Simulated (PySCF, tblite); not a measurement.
# C₅H₁₃AlOSi: geometry, infrared bands and NMR shifts

Aim: predict the infrared bands and NMR shifts of C₅H₁₃AlOSi (`C[C]1([AlH][O][SiH3])CCC1`).

Computed with tblite 0.8.0 and PySCF 2.14.0, with density-fitted response routines of our own, on a single molecule in the gas phase. Atoms are numbered from 0 throughout.

## Step 1: The molecule as given

21 atoms, charge 0, multiplicity 1; geometry from: force field or distance geometry start.

Bonds of the start (Å): C0–C1 1.51, C1–Al2 2.01, Al2–O3 1.83, O3–Si4 1.69, C1–C5 1.52, C5–C6 1.50, C6–C7 1.53, C7–C1 1.48, C0–H8 1.10, C0–H9 1.13, C0–H10 1.11, Al2–H11 1.59, Si4–H12 1.47, Si4–H13 1.48, Si4–H14 1.48, C5–H15 1.11, C5–H16 1.10, C6–H17 1.11, C6–H18 1.09, C7–H19 1.11, C7–H20 1.12.

## Step 2: Geometry optimisation with GFN2-xTB

The job: settings as JSON, then the geometry in Å.

```
{"job": {"kind": "relax", "xc": "GFN2-xTB", "basis": "xTB"}, "charge": 0, "multiplicity": 1}
C     -0.999100    -0.142700     1.698800
C     -0.777100    -0.225300     0.211600
Al     0.983500    -1.076500    -0.234500
O      2.406900    -0.538000     0.784600
Si     3.773600    -0.148200    -0.138200
C     -0.833600     1.118500    -0.497000
C     -2.309800     0.859200    -0.625900
C     -1.936700    -0.619500    -0.627700
H     -1.391800    -1.052200     2.167600
H     -1.727700     0.681400     1.950600
H     -0.014000     0.069400     2.162700
H      1.127700    -2.141400    -1.404700
H      4.113000    -1.250700    -1.054500
H      3.613000     1.133100    -0.856300
H      4.898700     0.073700     0.792000
H     -0.325800     1.076300    -1.478100
H     -0.529000     1.971500     0.135400
H     -2.847000     1.167700     0.290900
H     -2.787500     1.231100    -1.532600
H     -1.697800    -0.989600    -1.647800
H     -2.748400    -1.180900    -0.097400
```

Started as:

```console
OMP_NUM_THREADS=1 python probes_run.py task.json out
```

This one command runs all jobs of the session in turn.

Output:

```text
step      E/eV     max force
  0    -659.77674    3.091
  1    -660.16812    1.949
  2    -660.35988    1.003
  3    -660.46827    1.078
  4    -660.54235    1.069
  5    -660.60144    0.525
  6    -660.62612    0.414
  7    -660.65934    0.372
  8    -660.67364    0.375
  9    -660.69024    0.322
 10    -660.70731    0.400
 11    -660.73768    0.610
 12    -660.78101    0.704
 13    -660.82977    0.569
 14    -660.87260    0.443
 15    -660.90807    0.390
 16    -660.93873    0.451
 17    -660.96903    0.420
 18    -660.99529    0.410
 19    -661.01866    0.383
 20    -661.03786    0.408
 21    -661.05907    0.421
 22    -661.08278    0.359
 23    -661.09931    0.266
 24    -661.10884    0.227
 25    -661.11879    0.244
 26    -661.12802    0.218
 27    -661.13635    0.166
 28    -661.14149    0.151
 29    -661.14435    0.133
 30    -661.14638    0.106
 31    -661.14838    0.111
 32    -661.15051    0.113
 33    -661.15272    0.127
 34    -661.15503    0.154
 35    -661.15760    0.152
 36    -661.16041    0.131
 37    -661.16313    0.133
 38    -661.16535    0.109
 39    -661.16707    0.085
 40    -661.16848    0.086
 41    -661.16978    0.080
 42    -661.17098    0.081
 43    -661.17214    0.075
 44    -661.17313    0.056
 45    -661.17385    0.048
 46    -661.17435    0.044
 47    -661.17479    0.049
 48    -661.17533    0.053
 49    -661.17601    0.062
 50    -661.17679    0.060
 51    -661.17759    0.074
 52    -661.17841    0.078
 53    -661.17930    0.074
 54    -661.18022    0.082
 55    -661.18114    0.064
 56    -661.18206    0.073
 57    -661.18303    0.103
 58    -661.18405    0.102
 59    -661.18507    0.068
 60    -661.18601    0.077
 61    -661.18679    0.064
 62    -661.18743    0.061
 63    -661.18796    0.058
 64    -661.18844    0.040
 65    -661.18893    0.049
 66    -661.18946    0.052
 67    -661.19004    0.064
 68    -661.19066    0.049
 69    -661.19134    0.047
 70    -661.19165    0.050
 71    -661.19214    0.048
 72    -661.19262    0.057
 73    -661.19330    0.086
 74    -661.19397    0.092
 75    -661.19458    0.071
 76    -661.19511    0.058
 77    -661.19574    0.058
 78    -661.19663    0.075
 79    -661.19790    0.100
 80    -661.19911    0.095
 81    -661.20005    0.115
 82    -661.20162    0.102
 83    -661.20360    0.090
 84    -661.20553    0.114
 85    -661.20845    0.124
 86    -661.21023    0.187
 87    -661.21219    0.153
 88    -661.21545    0.095
 89    -661.21818    0.105
 90    -661.22144    0.107
 91    -661.22490    0.127
 92    -661.22721    0.114
 93    -661.22877    0.184
 94    -661.23136    0.075
 95    -661.23243    0.065
 96    -661.23503    0.091
 97    -661.23591    0.075
 98    -661.23740    0.084
 99    -661.23869    0.053
100    -661.23934    0.045
101    -661.23973    0.048
102    -661.24005    0.041
103    -661.24045    0.043
104    -661.24088    0.045
105    -661.24135    0.045
106    -661.24175    0.051
107    -661.24211    0.049
108    -661.24254    0.042
109    -661.24290    0.044
110    -661.24324    0.030
111    -661.24348    0.028
112    -661.24366    0.030
113    -661.24387    0.032
114    -661.24411    0.037
115    -661.24435    0.037
116    -661.24456    0.031
117    -661.24475    0.029
118    -661.24492    0.027
119    -661.24508    0.032
120    -661.24522    0.032
121    -661.24536    0.029
122    -661.24552    0.032
123    -661.24572    0.033
124    -661.24594    0.036
125    -661.24617    0.042
126    -661.24638    0.034
127    -661.24652    0.025
128    -661.24660    0.020
129    -661.24667    0.018
130    -661.24675    0.021
131    -661.24684    0.020
132    -661.24692    0.019
133    -661.24698    0.014
134    -661.24702    0.017
135    -661.24708    0.017
136    -661.24716    0.019
137    -661.24726    0.022
138    -661.24739    0.028
139    -661.24754    0.034
140    -661.24776    0.036
141    -661.24803    0.045
142    -661.24834    0.049
143    -661.24864    0.042
144    -661.24887    0.034
145    -661.24903    0.024
146    -661.24914    0.025
147    -661.24924    0.025
148    -661.24936    0.030
149    -661.24952    0.035
150    -661.24971    0.032
151    -661.24989    0.035
152    -661.25007    0.040
153    -661.25029    0.044
154    -661.25058    0.045
155    -661.25095    0.047
156    -661.25137    0.041
157    -661.25184    0.044
158    -661.25238    0.041
159    -661.25295    0.053
160    -661.25344    0.051
161    -661.25370    0.052
162    -661.25389    0.056
163    -661.25414    0.030
164    -661.25440    0.018
165    -661.25458    0.018
166    -661.25474    0.021
167    -661.25486    0.029
168    -661.25496    0.031
169    -661.25507    0.026
170    -661.25518    0.020
171    -661.25526    0.020
172    -661.25535    0.021
173    -661.25546    0.023
174    -661.25563    0.033
175    -661.25586    0.046
176    -661.25620    0.048
177    -661.25668    0.046
178    -661.25732    0.055
179    -661.25751    0.074
180    -661.25859    0.066
181    -661.25922    0.068
182    -661.26019    0.056
183    -661.26047    0.048
184    -661.26067    0.028
185    -661.26099    0.029
186    -661.26111    0.025
187    -661.26122    0.017
188    -661.26128    0.015
189    -661.26133    0.015
190    -661.26138    0.013
191    -661.26142    0.014
192    -661.26146    0.016
193    -661.26151    0.017
194    -661.26157    0.015
195    -661.26164    0.017
196    -661.26172    0.023
197    -661.26181    0.027
198    -661.26191    0.022
199    -661.26203    0.026
200    -661.26217    0.030
201    -661.26236    0.037
202    -661.26263    0.054
203    -661.26297    0.050
204    -661.26336    0.047
205    -661.26376    0.074
206    -661.26419    0.068
207    -661.26457    0.045
208    -661.26487    0.034
209    -661.26504    0.026
210    -661.26517    0.024
211    -661.26525    0.025
212    -661.26531    0.016
213    -661.26536    0.015
214    -661.26540    0.014
215    -661.26542    0.010
216    -661.26544    0.010
```

Hardware: 1 thread of Arm Neoverse N1, shared host.

Step by step: (not every step is listed)

| step | energy from step 0 (eV) | largest force (eV/Å) |
| --- | --- | --- |
| 0 | 0.0000 | 3.0914 |
| 1 | -0.3914 | 1.9490 |
| 2 | -0.5831 | 1.0035 |
| 3 | -0.6915 | 1.0778 |
| 4 | -0.7656 | 1.0687 |
| 5 | -0.8247 | 0.5245 |
| 6 | -0.8494 | 0.4142 |
| 7 | -0.8826 | 0.3725 |
| 8 | -0.8969 | 0.3755 |
| 28 | -1.3647 | 0.1506 |
| 48 | -1.3986 | 0.0527 |
| 68 | -1.4139 | 0.0493 |
| 88 | -1.4387 | 0.0953 |
| 108 | -1.4658 | 0.0419 |
| 128 | -1.4699 | 0.0205 |
| 148 | -1.4726 | 0.0298 |
| 168 | -1.4782 | 0.0314 |
| 188 | -1.4845 | 0.0150 |
| 208 | -1.4881 | 0.0340 |
| 211 | -1.4885 | 0.0253 |
| 212 | -1.4886 | 0.0157 |
| 213 | -1.4886 | 0.0149 |
| 214 | -1.4887 | 0.0136 |
| 215 | -1.4887 | 0.0100 |
| 216 | -1.4887 | 0.0099 |

Close pairs (by a distance rule), those that changed most:

| bond | before (Å) | after (Å) | change (Å) |
| --- | --- | --- | --- |
| Al2–O3 | 1.832 | 1.672 | -0.160 |
| C1–C7 | 1.485 | 1.545 | +0.060 |
| O3–Si4 | 1.695 | 1.637 | -0.057 |
| Al2–H11 | 1.589 | 1.537 | -0.052 |
| C0–H9 | 1.128 | 1.092 | -0.036 |
| C7–H20 | 1.120 | 1.089 | -0.031 |
| C1–C5 | 1.520 | 1.550 | +0.030 |
| C5–C6 | 1.504 | 1.528 | +0.023 |

The end geometry stands in the next job.

## Step 3: Harmonic vibrations with GFN2-xTB

The job: settings as JSON, then the geometry in Å.

```
{"job": {"kind": "ir", "xc": "GFN2-xTB", "basis": "xTB"}, "charge": 0, "multiplicity": 1}
C     -1.014575    -0.202659     2.089009
C     -0.814553    -0.139959     0.579489
Al     0.671284    -1.068023    -0.430210
O      2.260413    -0.554640    -0.505428
Si     3.813568    -0.041450    -0.580399
C     -0.911820     1.273155    -0.049807
C     -1.692971     0.640160    -1.200087
C     -2.027031    -0.540877    -0.290381
H     -1.155439    -1.233319     2.411509
H     -1.891086     0.374676     2.390998
H     -0.144732     0.201976     2.605135
H      0.278974    -2.275771    -1.295753
H      4.511709    -0.941609    -1.497257
H      3.776084     1.333088    -1.082524
H      4.344051    -0.113916     0.781011
H      0.022263     1.783369    -0.303997
H     -1.533034     1.944886     0.544310
H     -2.515872     1.204753    -1.635001
H     -1.009081     0.324286    -2.000636
H     -1.997991    -1.533427    -0.755018
H     -2.979081    -0.417755     0.224565
```

Output:

```text
mode    cm-1     km/mol
  1     -18.9      0.01
  2      25.9      0.39
  3      60.5      0.13
  4      97.0      1.54
  5     156.9      1.89
  6     167.4      1.66
  7     183.2      1.30
  8     204.1      1.42
  9     236.4      9.02
 10     317.1      1.40
 11     333.0     19.67
 12     419.4    130.42
 13     484.9     10.72
 14     555.4     12.27
 15     611.3     56.89
 16     614.7     72.56
 17     632.6      1.54
 18     677.6    258.72
 19     769.9    225.08
 20     772.4    222.58
 21     795.1     21.24
 22     811.0    446.41
 23     836.3      0.05
 24     912.2      0.33
 25     930.6      4.77
 26     990.8      0.90
 27    1009.4      2.42
 28    1021.8     19.21
 29    1026.8    532.88
 30    1039.2      1.15
 31    1127.1      2.73
 32    1157.6      3.23
 33    1174.0      0.21
 34    1178.3      0.90
 35    1202.3      2.52
 36    1224.7      0.43
 37    1259.1      0.05
 38    1261.9      3.43
 39    1401.0      0.17
 40    1456.8      0.41
 41    1465.7      0.31
 42    1482.0      0.23
 43    1497.0      2.20
 44    1498.6      2.03
 45    1802.8    300.86
 46    2240.4    377.53
 47    2249.6    381.34
 48    2264.3    100.07
 49    2865.6     54.98
 50    2893.6     51.30
 51    2918.8     55.59
 52    2968.1      7.46
 53    2971.1     88.71
 54    2983.7     44.47
 55    2995.8    106.19
 56    3006.7     44.38
 57    3013.0     23.90
```

Hardware: 1 thread of Arm Neoverse N1, shared host.

Which atoms move in the most intense modes:

| cm⁻¹ | km/mol | atoms |
| --- | --- | --- |
| 678 | 258.7 | H11 61 %, Al2 25 % |
| 770 | 225.1 | H12 48 %, H14 45 % |
| 772 | 222.6 | H13 61 %, H14 19 %, H12 15 % |
| 811 | 446.4 | H13 29 %, H14 28 %, H12 27 %, Si4 13 % |
| 1027 | 532.9 | O3 74 % |
| 1803 | 300.9 | H11 96 % |
| 2240 | 377.5 | H13 81 %, H14 12 % |
| 2250 | 381.3 | H14 58 %, H12 34 % |

## Step 4: Shielding tensors: PBE0/pcSseg-1

Settings changed since step 3:

```diff
@@ -1,2 +1,2 @@
-{"job": {"kind": "ir", "xc": "GFN2-xTB", "basis": "xTB"}, "charge": 0, "multiplicity": 1}
+{"job": {"kind": "nmr", "xc": "PBE0", "basis": "pcSseg-1"}, "charge": 0, "multiplicity": 1}
 C     -1.014575    -0.202659     2.089009
```

Method: GIAO PBE0/pcSseg-1 NMR shielding, non-relativistic, gas phase.

Output:

```text
coarse grid: 17824 points
cycle   1  E = -804.7127816405  dE =  7.707e-01  |g| = 9.072e-01  |ddm| = 4.093e+00
cycle   2  E = -804.3648335439  dE =  3.479e-01  |g| = 1.588e+00  |ddm| = 1.896e+00
cycle   3  E = -804.8705854602  dE = -5.058e-01  |g| = 1.579e-01  |ddm| = 1.370e+00
cycle   4  E = -804.8748362132  dE = -4.251e-03  |g| = 7.811e-02  |ddm| = 2.025e-01
cycle   5  E = -804.8763075999  dE = -1.471e-03  |g| = 1.578e-02  |ddm| = 8.717e-02
cycle   6  E = -804.8763606774  dE = -5.308e-05  |g| = 4.609e-03  |ddm| = 1.954e-02
cycle   7  E = -804.8763656382  dE = -4.961e-06  |g| = 7.485e-04  |ddm| = 4.110e-03
final grid: 160904 points
cycle   8  E = -804.9347356726  dE = -3.425e-05  |g| = 1.139e-02  |ddm| = 3.657e-02
cycle   9  E = -804.9347017202  dE =  3.395e-05  |g| = 1.711e-02  |ddm| = 2.347e-02
cycle  10  E = -804.9347645160  dE = -6.280e-05  |g| = 1.687e-03  |ddm| = 1.429e-02
cycle  11  E = -804.9347650910  dE = -5.750e-07  |g| = 2.619e-04  |ddm| = 1.290e-03
cycle  12  E = -804.9347651027  dE = -1.167e-08  |g| = 1.041e-04  |ddm| = 3.423e-04
cycle  13  E = -804.9347651050  dE = -2.291e-09  |g| = 2.838e-05  |ddm| = 1.123e-04
cycle  14  E = -804.9347651052  dE = -1.837e-10  |g| = 5.368e-06  |ddm| = 3.293e-05
converged SCF energy = -804.9347651052

GIAO shielding tensors (ppm)
atom      isotropic    diamagn.    paramagn.     s11        s22        s33       span
  0 C      160.089     243.718     -83.629    137.483    156.547    186.237     48.754
  1 C      155.373     251.714     -96.342    142.120    155.293    168.704     26.584
  2 Al     380.809     797.090    -416.281    321.388    361.188    459.851    138.464
  3 O      271.767     400.234    -128.467    228.426    257.123    329.754    101.328
  4 Si     389.471     879.680    -490.209    351.854    353.689    462.869    111.015
  5 C      149.917     248.593     -98.677    132.268    143.745    173.737     41.469
  6 C      164.971     254.759     -89.788    156.552    168.680    169.680     13.128
  7 C      153.891     253.426     -99.535    140.404    146.911    174.357     33.953
  8 H       30.479      29.844       0.635     25.951     28.152     37.335     11.385
  9 H       30.769      30.692       0.077     26.861     29.380     36.065      9.204
 10 H       30.316      30.411      -0.095     24.999     28.883     37.067     12.067
 11 H       27.104      30.595      -3.491     23.345     25.076     32.892      9.547
 12 H       26.265      27.781      -1.517     22.758     24.548     31.487      8.729
 13 H       26.327      29.483      -3.156     22.635     25.217     31.129      8.494
 14 H       26.350      28.890      -2.541     22.795     24.896     31.357      8.562
 15 H       29.364      32.588      -3.225     24.800     28.336     34.956     10.156
 16 H       30.109      33.038      -2.929     27.724     28.265     34.339      6.615
 17 H       29.702      30.543      -0.842     25.224     26.243     37.637     12.414
 18 H       30.506      32.289      -1.783     27.683     29.124     34.712      7.028
 19 H       29.367      32.113      -2.746     25.703     27.285     35.112      9.409
 20 H       30.093      33.036      -2.942     27.491     28.356     34.432      6.941
```

Run time: 1.7 min. Hardware: 1 thread of Arm Neoverse N1, shared host; peak memory 0.96 GiB.

The references, computed at this level on geometries of the same kind, shield at (ppm): 1H TMS 31.72, 13C TMS 186.9, 29Si TMS 349.2, 17O H2O 336.1, 27Al AlH4- 490.0. Their shielding less the atom's gives the shift. The references are single molecules in the gas phase, so shifts against H2O, NH3, PH3, H3PO4 or CFCl3 are not on the usual liquid scales and can be off by tens of ppm. Shifts against hydride references such as AlH4− lie on their own scale. Atoms listed in one row are averaged.

| atoms | environment | σ (ppm) | δ (ppm) |
| --- | --- | --- | --- |
| C5, C7 | sp3 CH2 in a ring | 151.9 | 35.0 |
| C1 | fully substituted sp3 carbon bonded to Al | 155.4 | 31.6 |
| C0 | methyl carbon | 160.1 | 26.8 |
| C6 | sp3 CH2 in a ring | 165.0 | 22.0 |
| H12, H13, H14 | hydrogen on a silicon bonded to O | 26.31 | 5.40 |
| H11 | hydrogen on an aluminium bonded to C, O | 27.10 | 4.61 |
| H15, H19 | hydrogen on an sp3 CH2 in a ring | 29.37 | 2.35 |
| H17 | hydrogen on an sp3 CH2 in a ring | 29.70 | 2.02 |
| H16, H20 | hydrogen on an sp3 CH2 in a ring | 30.10 | 1.62 |
| H18 | hydrogen on an sp3 CH2 in a ring | 30.51 | 1.21 |
| H8, H9, H10 | hydrogen on a methyl carbon | 30.52 | 1.20 |
| Al2 | aluminium bonded to C, O, H | 380.8 | 109.2 |
| O3 | oxygen bonded to Al, Si | 271.8 | 64.3 |
| Si4 | silicon bonded to O, 3 H | 389.5 | -40.3 |

Charges from the same density, by scheme (e):

| atoms | Mulliken | IAO | Hirshfeld | ESP fit |
| --- | --- | --- | --- | --- |
| C0 | -0.12 | -0.41 | -0.13 | -0.60 |
| C1 | -0.83 | -0.28 | -0.11 | -0.01 |
| Al2 | 1.05 | 0.99 | 0.56 | 0.97 |
| O3 | -0.81 | -0.89 | -0.38 | -0.62 |
| Si4 | 0.74 | 0.89 | 0.38 | 0.58 |
| C5, C7 | -0.09 | -0.26 | -0.08 | -0.19 |
| C6 | -0.28 | -0.25 | -0.07 | -0.11 |

Mayer bond orders: C0–C1 1.07, C1–Al2 0.75, Al2–O3 0.92, O3–Si4 0.94, C1–C5 0.95, C5–C6 1.00, C6–C7 1.00, C7–C1 0.93.

Ring of atoms C1, C5, C6, C7: NICS(0) -3.4, NICS(1) -2.7, NICS(1)zz 1.4 ppm (means of both faces).

The fields below are evaluated on a grid from the run's orbitals.

Frontier orbitals at PBE0/pcSseg-1, with the share of their density that lies nearest to each atom:

| orbital | energy (eV) | lies on |
| --- | --- | --- |
| HOMO | -6.95 | C1 37 %; Al2 13 %; H11 11 % |
| LUMO | -0.67 | Al2 40 %; H11 16 %; H18 10 % |

ELF in a plane through or near 7 of the atoms.

Ten even steps from ' ' (0.00) to '@' (1.00):
```
                                                        
                                                        
                                                        
                          ==%%##..                      
          ++##==        ..@@@@@@++--**++                
        ##@@@@@@--        @@@@@@**%%@@@@::              
      ..@@@@@@@@--        ::**##::@@@@@@--              
      ..%%@@@@@@......    ..::####**##--                
        ++@@%%==::==++....++++++##..                    
        ::..****++%%##==..####::++::..++++              
      --##------++%%%%++..======--::==%%%%..            
      ==####==..--****==      ..++##==::::              
      ::++++--....----..    ::++..##==                  
        ....              ++@@@@++****::                
                          @@@@@@**++##==                
                          **@@@@--::==::                
                            ....                        
                                                        
                                                        
                                                        
```
The map spans 14.7 Å across and 10.2 Å up, centred on the molecule. Atoms in the plane (x, y in Å): C0 (1.3, 1.9), Si4 (-3.9, 0.1), C6 (1.5, -1.5), H9 (2.3, 2.0), H10 (0.6, 2.5), H14 (-4.1, 1.5), H18 (0.7, -2.2).

On the surface of density 0.002 e/bohr³ the electrostatic potential runs from -0.57 to 2.09 V.

## Step 5: What came out

| quantity | value |
| --- | --- |
| strongest single infrared mode (GFN2-xTB) | 1027 cm⁻¹, 533 km/mol |
| zero-point energy (GFN2-xTB) | 100.4 kcal/mol |
| 13C shifts against TMS (PBE0/pcSseg-1, means over atoms taken as alike) | 35.0, 31.6, 26.8, 22.0 ppm |
| 1H shifts against TMS (PBE0/pcSseg-1, means over atoms taken as alike) | 5.40, 4.61, 2.35, 2.02, 1.62, 1.21, 1.20 ppm |
| 27Al shifts against AlH4- (PBE0/pcSseg-1) | 109.2 ppm |
| 17O shifts against H2O (PBE0/pcSseg-1) | 64.3 ppm |
| 29Si shifts against TMS (PBE0/pcSseg-1) | -40.3 ppm |
| surface potential, least and greatest | -0.57 V and 2.09 V |

In words: Relaxing lowered the energy by 1.489 eV in 216 steps; the close pair that moved most is Al2–O3, from 1.832 to 1.672 Å. The lowest mode is slightly imaginary (19i cm⁻¹), a soft motion within the noise of the Hessian, so the minimum is not strictly shown. The strongest single mode, at 1027 cm⁻¹, moves mainly O3. Unscaled tight-binding wavenumbers are off by several per cent, some by more. Its intensities can rank the bands wrongly. At PBE0/pcSseg-1: Shielding is most anisotropic at Al2 (span 138 ppm, paramagnetic term -416 ppm). At PBE0/pcSseg-1, counted by nearest atom on the grid, the HOMO lies on C1 37 %; Al2 13 %, the LUMO on Al2 40 %; H11 16 %.
